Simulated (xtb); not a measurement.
# GaBH4O (SMILES B[O][GaH2]) at GFN2-xTB (ALPB acetone, surface grid tight)

We compute a geometry optimisation of GaBH4O. 

Program for the calculation: xtb 6.7.1.

1 further run of the same task is left out (set aside as unsound or not needed).

## (1) Starting point

The species is GaBH4O (7 atoms), meant as a singlet with charge 0. SMILES: `B[O][GaH2]`. Geometry: optimised at GFN2-xTB. The run starts from this shape.

Bond lengths: B1–O2 1.335 Å, O2–Ga3 1.721 Å, B1–H4 1.179 Å, B1–H5 1.179 Å, Ga3–H6 1.545 Å, Ga3–H7 1.545 Å. Angles: B1–O2–Ga3 179.9°, O2–B1–H4 119.6°, O2–B1–H5 119.6°, O2–Ga3–H6 115.9°, O2–Ga3–H7 115.9°, H4–B1–H5 120.7°, H6–Ga3–H7 128.2°.

## (2) A structure relaxation at GFN2-xTB (ALPB acetone, surface grid tight)

xcontrol

```
$chrg 0
$spin 0
$gbsa
   gbsagrid=tight
$end
```

coord

```
$coord
     -2.221958874596      0.118315752663     -1.835698854723  b
     -0.279055856823      0.013322569179     -0.230433203637  o
      2.226229655638     -0.119071643113      1.839194848053  ga
     -3.710174889523     -1.538803983283     -1.873701247089  h
     -2.430546844232      1.867257281004     -3.199570890649  h
      1.778307872318      1.085685453120      4.459942626729  h
      4.637180039958     -1.426705429570      0.840266721315  h
$end
```

Started as:

```sh
$ xtb coord --input xcontrol -o --alpb acetone --gfn2 | tee run.log
```

Standard output:

```text
* xtb version 6.7.1
   ID    Z sym.   atoms
    1    5 b      1
    2    8 o      2
    3   31 ga     3
    4    1 h      4-7

           -------------------------------------------------
          |                Calculation Setup                |
           -------------------------------------------------

          program call               : xtb coord --input xcontrol -o --alpb acetone --gfn2
          coordinate file            : coord
          omp threads                :                     1

           -------------------------------------------------
          |                 G F N 2 - x T B                 |
           -------------------------------------------------

      * Hamiltonian:
        H0-scaling (s, p, d)           1.850000    2.230000    2.230000
        zeta-weighting                 0.500000
      * Dispersion:
        s8                             2.700000
        a1                             0.520000
        a2                             5.000000
        s9                             5.000000
      * Repulsion:
        kExp                           1.500000    1.000000
        rExp                           1.000000
      * Coulomb:
        alpha                          2.000000
        third order                    shell-resolved
        anisotropic                    true
        a3                             3.000000
        a5                             4.000000
        cn-shift                       1.200000
        cn-exp                         4.000000
        max-rad                        5.000000

      * Solvation model:               ALPB
        Solvent                        acetone
        Parameter file                 internal GFN2-xTB/ALPB
        Dielectric constant                2.0700E+01
        Reference state                gsolv [1 M gas/solution]
        Free energy shift                  5.9241E-03 Eh       3.7175E+00 kcal/mol
        Temperature                        2.9815E+02 K
        Density                            7.9000E-01 kg/L
        Solvent mass                       5.8080E+01 g/mol
        Interaction kernel             P16
        Born radius scaling (c1)           1.8274E+00
        Born radii integrator          GBOBC
        Born offset                        0.0000E+00 a0       0.0000E+00 AA
        H-bond correction              true
        Ion screening                  false
        Surface tension                    1.0000E-05 Eh       1.5569E+01 dyn/cm
        Grid points                               974 per atom

          ...................................................
          :                      SETUP                      :
          :.................................................:
          :  # basis functions                  22          :
          :  # atomic orbitals                  21          :
          :  # shells                           11          :
          :  # electrons                        16          :
          :  max. iterations                   250          :
          :  Hamiltonian                  GFN2-xTB          :
          :  restarted?                      false          :
          :  GBSA solvation                   true          :
          :  PC potential                    false          :
          :  electronic temp.          300.0000000     K    :
          :  accuracy                    1.0000000          :
          :  -> integral cutoff          0.2500000E+02      :
          :  -> integral neglect         0.1000000E-07      :
          :  -> SCF convergence          0.1000000E-05 Eh   :
          :  -> wf. convergence          0.1000000E-03 e    :
          :  Broyden damping             0.4000000          :
          :  net charge                          0          :
          :  unpaired electrons                  0          :
          ...................................................

 iter      E             dE          RMSdq      gap      omega  full diag
   1     -8.4749930 -0.847499E+01  0.189E+01    4.11       0.0  T
   2     -8.6440921 -0.169099E+00  0.974E+00    4.50       1.0  T
   3     -8.6489444 -0.485230E-02  0.430E+00    4.13       1.0  T
[... 7 lines of this table left out ...]
  11     -8.6573045 -0.157199E-08  0.358E-04    4.39     105.6  T

   *** convergence criteria satisfied after 11 iterations ***

         #    Occupation            Energy/Eh            Energy/eV
      -------------------------------------------------------------
         1        2.0000           -0.6848722             -18.6363
         2        2.0000           -0.6050081             -16.4631
         3        2.0000           -0.5273965             -14.3512
[... 9 lines of this table left out ...]
        13                         -0.0700288              -1.9056
       ...                                ...                  ...
        21                          1.0968807              29.8476
      -------------------------------------------------------------
                  HL-Gap            0.1611912 Eh            4.3862 eV
             Fermi-level           -0.3287226 Eh           -8.9450 eV

[... 12 lines left out ...]
         :: total energy              -8.604162358224 Eh    ::
[... 45 lines left out ...]
          :   energy convergence         0.5000000E-05 Eh   :
          :   grad. convergence          0.1000000E-02 Eh/α :
[... 26 lines left out ...]
 * total energy  :    -8.6041624 Eh     change       -0.1456293E-09 Eh
[... 18 lines left out ...]
 * total energy  :    -8.6041889 Eh     change       -0.2655502E-04 Eh
[... 18 lines left out ...]
 * total energy  :    -8.6042030 Eh     change       -0.1409062E-04 Eh
[... 18 lines left out ...]
 * total energy  :    -8.6041906 Eh     change        0.1242079E-04 Eh
[... 17 lines left out ...]
 * total energy  :    -8.6042047 Eh     change       -0.1412174E-04 Eh
[... 17 lines left out ...]
 * total energy  :    -8.6042062 Eh     change       -0.1519906E-05 Eh
[... 4 lines left out ...]
   *** GEOMETRY OPTIMIZATION CONVERGED AFTER 6 ITERATIONS ***
[... 2 lines left out ...]
 total energy gain   :        -0.0000439 Eh       -0.0275 kcal/mol
[... 15 lines left out ...]
 final structure:
[... 29 lines left out ...]
          |                Final Singlepoint                |
[... 18 lines left out ...]
          :  -> SCF convergence          0.1000000E-05 Eh   :
          :  -> wf. convergence          0.1000000E-03 e    :
[... 10 lines left out ...]
   *** convergence criteria satisfied after 3 iterations ***
[... 14 lines left out ...]
 SCC (total)                   0 d,  0 h,  0 min,  0.005 sec
 SCC setup                      ...        0 min,  0.001 sec ( 12.227%)
 Dispersion                     ...        0 min,  0.000 sec (  0.753%)
 classical contributions        ...        0 min,  0.000 sec (  0.280%)
 integral evaluation            ...        0 min,  0.001 sec ( 21.764%)
 iterations                     ...        0 min,  0.001 sec ( 21.672%)
 molecular gradient             ...        0 min,  0.002 sec ( 39.078%)
 printout                       ...        0 min,  0.000 sec (  3.784%)

         :::::::::::::::::::::::::::::::::::::::::::::::::::::
         ::                     SUMMARY                     ::
         :::::::::::::::::::::::::::::::::::::::::::::::::::::
         :: total energy              -8.604206224877 Eh    ::
         :: total w/o Gsasa/hb        -8.594920357299 Eh    ::
         :: gradient norm              0.000370729379 Eh/a0 ::
         :: HOMO-LUMO gap              4.327453863061 eV    ::
         ::.................................................::
         :: SCC energy                -8.656912069623 Eh    ::
         :: -> isotropic ES            0.060477926413 Eh    ::
         :: -> anisotropic ES          0.005861366562 Eh    ::
         :: -> anisotropic XC         -0.000534640491 Eh    ::
         :: -> dispersion             -0.002769990668 Eh    ::
         :: -> Gsolv                  -0.009806894284 Eh    ::
         ::    -> Gelec               -0.000521026705 Eh    ::
         ::    -> Gsasa               -0.014421944349 Eh    ::
         ::    -> Ghb                 -0.000788064493 Eh    ::
         ::    -> Gshift               0.005924141264 Eh    ::
         :: repulsion energy           0.052705844745 Eh    ::
         :: add. restraining           0.000000000000 Eh    ::
         :: total charge               0.000000000000 e     ::
         :::::::::::::::::::::::::::::::::::::::::::::::::::::

           -------------------------------------------------
          |                Property Printout                |
           -------------------------------------------------

    * Orbital Energies and Occupations

         #    Occupation            Energy/Eh            Energy/eV
      -------------------------------------------------------------
         1        2.0000           -0.6845264             -18.6269
         2        2.0000           -0.6050806             -16.4651
         3        2.0000           -0.5275474             -14.3553
[... 15 lines of this table left out ...]
        19                          0.5104376              13.8897
       ...                                ...                  ...
        21                          1.0953348              29.8056
      -------------------------------------------------------------
                  HL-Gap            0.1590310 Eh            4.3275 eV
             Fermi-level           -0.3288600 Eh           -8.9487 eV

     #   Z          covCN         q      C6AA      α(0)
     1   5 b        2.668     0.362    16.371     6.806
     2   8 o        1.546    -0.355    20.074     6.044
     3  31 ga       2.583     0.254   212.302    32.675
     4   1 h        0.935    -0.118     6.240     3.906
     5   1 h        0.935    -0.118     6.240     3.906
     6   1 h        0.907    -0.012     3.278     2.832
     7   1 h        0.907    -0.012     3.278     2.832

 Mol. C6AA /au·bohr⁶  :        975.952719
 Mol. C8AA /au·bohr⁸  :      51653.840108
 Mol. α(0) /au        :         59.001905

Wiberg/Mayer (AO) data.
largest (>0.10) Wiberg bond orders for each atom

 ---------------------------------------------------------------------------
     #   Z sym  total        # sym  WBO       # sym  WBO       # sym  WBO
 ---------------------------------------------------------------------------
     1   5 b    3.244 --     2 o    1.260     4 h    0.953     5 h    0.953
     2   8 o    2.517 --     1 b    1.260     3 ga   1.143
     3  31 ga   2.799 --     2 o    1.143     6 h    0.785     7 h    0.785
     4   1 h    0.986 --     1 b    0.953
     5   1 h    0.986 --     1 b    0.953
     6   1 h    1.000 --     3 ga   0.785     7 h    0.164
     7   1 h    1.000 --     3 ga   0.785     6 h    0.164
 ---------------------------------------------------------------------------

Topologies differ in total number of bonds
Writing topology from bond orders to xtbtopo.mol

molecular dipole:
                 x           y           z       tot (Debye)
 q only:        0.517      -0.028       0.426
   full:        0.628      -0.035       0.517       2.069
molecular quadrupole (traceless):
                xx          xy          yy          xz          yz          zz
 q only:        0.655      -0.365      -1.007       0.913       0.285       0.352
  q+dip:       -0.143      -0.228       0.037      -0.538       0.311       0.106
   full:       -0.786       0.791       1.391      -0.667      -0.786      -0.605

           -------------------------------------------------
          |                Geometry Summary                 |
           -------------------------------------------------

      molecular mass/u    :      100.5652620
   center of mass at/Å    :        0.6720572      -0.0363198       0.5558910
  moments of inertia/u·Å² :        0.6031785E+01   0.1346553E+03   0.1364563E+03
rotational constants/cm⁻¹ :        0.2794800E+01   0.1251910E+00   0.1235387E+00

 * 6 selected distances

     #   Z          #   Z                                           value/Å
     1   5 b        2   8 o                                       1.3307231
     2   8 o        3  31 ga                                      1.7296669 (max)
     1   5 b        4   1 h                                       1.1821621
     1   5 b        5   1 h                                       1.1821319 (min)
     3  31 ga       6   1 h                                       1.5448551
     3  31 ga       7   1 h                                       1.5448208

 * 4 distinct bonds (by element types)

   Z      Z             #   av. dist./Å        max./Å        min./Å
   1 H    5 B           2     1.1821470     1.1821621     1.1821319
   5 B    8 O           1     1.3307231     1.3307231     1.3307231
   1 H   31 Ga          2     1.5448379     1.5448551     1.5448208
   8 O   31 Ga          1     1.7296669     1.7296669     1.7296669

optimized geometry written to: xtbopt.coord

           -------------------------------------------------
          | TOTAL ENERGY               -8.604206224877 Eh   |
          | GRADIENT NORM               0.000370729379 Eh/α |
          | HOMO-LUMO GAP               4.327453863061 eV   |
           -------------------------------------------------

------------------------------------------------------------------------
------------------------------------------------------------------------
 total:
 * wall-time:     0 d,  0 h,  0 min,  0.074 sec
 *  cpu-time:     0 d,  0 h,  0 min,  0.072 sec
 * ratio c/w:     0.978 speedup
 SCF:
 * wall-time:     0 d,  0 h,  0 min,  0.008 sec
 *  cpu-time:     0 d,  0 h,  0 min,  0.008 sec
 * ratio c/w:     0.988 speedup
 ANC optimizer:
 * wall-time:     0 d,  0 h,  0 min,  0.043 sec
 *  cpu-time:     0 d,  0 h,  0 min,  0.042 sec
 * ratio c/w:     0.973 speedup
```

Standard error:

```text
normal termination of xtb
```

Wall time 0.13 s (1 thread of Intel Xeon at 2.50GHz (Skylake/Cascade Lake), shared host).

Steps, from the record of the run:

```csv
step,energy from the first frame kept (eV)
0,0.0000
1,-0.0007
2,-0.0011
3,-0.0008
4,-0.0012
5,-0.0012
```

After the run. Bond lengths: B1–O2 1.331 Å, O2–Ga3 1.730 Å, B1–H4 1.182 Å, B1–H5 1.182 Å, Ga3–H6 1.545 Å, Ga3–H7 1.545 Å. Angles: B1–O2–Ga3 179.9°, O2–B1–H4 119.9°, O2–B1–H5 119.9°, O2–Ga3–H6 115.5°, O2–Ga3–H7 115.6°, H4–B1–H5 120.1°, H6–Ga3–H7 128.9°.

## (3) Summary of results

At GFN2-xTB (ALPB acetone, surface grid tight):

```
                      quantity         value
       total energy at the end   -8.60421 Eh
                 dipole moment        2.07 D
                   HOMO energy     -11.11 eV
                   LUMO energy      -6.79 eV
                 HOMO–LUMO gap       4.33 eV
             dispersion energy  -7.27 kJ/mol
    solvent term in the energy  -25.7 kJ/mol
mean polarisability (D4 model)    59.0 bohr³
```

**Reading.** At the final geometry: Bond lengths: B1–O2 1.331 Å, O2–Ga3 1.730 Å, B1–H4 1.182 Å, B1–H5 1.182 Å, Ga3–H6 1.545 Å, Ga3–H7 1.545 Å. Angles: B1–O2–Ga3 179.9°, O2–B1–H4 119.9°, O2–B1–H5 119.9°, O2–Ga3–H6 115.5°, O2–Ga3–H7 115.6°, H4–B1–H5 120.1°, H6–Ga3–H7 128.9°. The optimisation took 6 steps and changed the energy by -0.001 eV. Mulliken charges run from -0.36 on O2 to +0.36 on B1.
